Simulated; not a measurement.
# Na3P: the cost of one run

Method: DFT PBE, scalar-relativistic, plane waves, PAW.

### Step 1. Starting point

Symmetry: P6/mmm, No. 191, hexagonal system. The conventional cell has a = 10.800 Å, b = 10.800 Å, c = 5.504 Å, α = 90.00°, β = 90.00°, γ = 120.00°. Na (site symmetry mmm) has 2 P at 2.75 Å as nearest neighbours. Around Na (site symmetry mm2) lie 2 P at 2.75 Å. P (site symmetry mmm) has 6 Na at 2.75 Å as nearest neighbours.

Coordinates:

```xyz
12
Lattice="10.8000 0.0000 0.0000 -5.4000 9.3531 0.0000 0.0000 0.0000 5.5041" Properties=species:S:1:pos:R:3 pbc="T T T"
Na    5.4000    0.0000    2.7520
Na    1.8140    7.2827    0.0000
Na    3.5860    2.0704    0.0000
Na   -1.8140    7.2827    0.0000
Na    7.2140    2.0704    0.0000
Na    2.7000    4.6765    2.7520
Na    0.0000    4.1408    0.0000
Na    5.4000    5.2123    0.0000
Na   -2.7000    4.6765    2.7520
P     5.4000    0.0000    0.0000
P     2.7000    4.6765    0.0000
P    -2.7000    4.6765    0.0000
```

It is the end of an earlier relaxation with the same method, from a generated guess; it needn't be the stable form of this composition. At a tolerance of 0.02 Å it has space group P6/mmm (No. 191); it has 46.33 Å³/atom, an uncorrected energy of -0.23 eV/atom over the elements.

### Step 2. Static run: bands, density of states and charges

input.yaml reads:

```yaml
crystal:
  lattice:
    - [10.8000286913, 0.0, 0.0]
    - [-5.4000143456, 9.3530992082, 0.0]
    - [0.0, 0.0, 5.5040943538]
  atoms:
    - { symbol: Na, position: [0.5, 0.0, 0.5] }
    - { symbol: Na, position: [0.5572802217, 0.7786401108, 0.0] }
    - { symbol: Na, position: [0.4427197783, 0.2213598892, 0.0] }
    - { symbol: Na, position: [0.2213598892, 0.7786401108, 0.0] }
    - { symbol: Na, position: [0.7786401108, 0.2213598892, 0.0] }
    - { symbol: Na, position: [0.5, 0.5, 0.5] }
    - { symbol: Na, position: [0.2213598892, 0.4427197783, 0.0] }
    - { symbol: Na, position: [0.7786401108, 0.5572802217, 0.0] }
    - { symbol: Na, position: [0.0, 0.5, 0.5] }
    - { symbol: P, position: [0.5, 0.0, 0.0] }
    - { symbol: P, position: [0.5, 0.5, 0.0] }
    - { symbol: P, position: [0.0, 0.5, 0.0] }
basis:
  ecutwfc: 420
kpoints:
  mp_grid: { grid: [6, 6, 8] }
  band_path:
    path:
      - [[0.0, 0.0, 0.0], [0.5, 0.0, 0.0], [0.33333333, 0.33333333, 0.0], [0.0, 0.0, 0.0], [0.0, 0.0, 0.5], [0.5, 0.0, 0.5], [0.33333333, 0.33333333, 0.5], [0.0, 0.0, 0.5]]
      - [[0.5, 0.0, 0.5], [0.5, 0.0, 0.0]]
      - [[0.33333333, 0.33333333, 0.5], [0.33333333, 0.33333333, 0.0]]
    npoints: 10
hamiltonian:
  xc: pbe
scf:
  occupations: { method: gaussian, width: 0.02 }
  n_extra_bands: 30
output:
  forces: true
  stress: true
  eigenvalues: true
  populations: true
  dos: { projected: true, de: 0.02, nscf_kmesh: { grid: [9, 9, 12] } }
  bader: false
  write_density: true
  write_potential: true
  elf: true
  volumetric_format: npy
```

Command:

```sh
$ dft run input.yaml --threads 1 --pin off --max-ram 2560MiB --backend cpu --events-out ev --progress --plain --runs-dir out
```

**Question.** How long does this run take on 1 thread of Arm Neoverse V1, shared host, and how much memory does it need?

About 7.7 min, with a peak of 2.2 GiB.
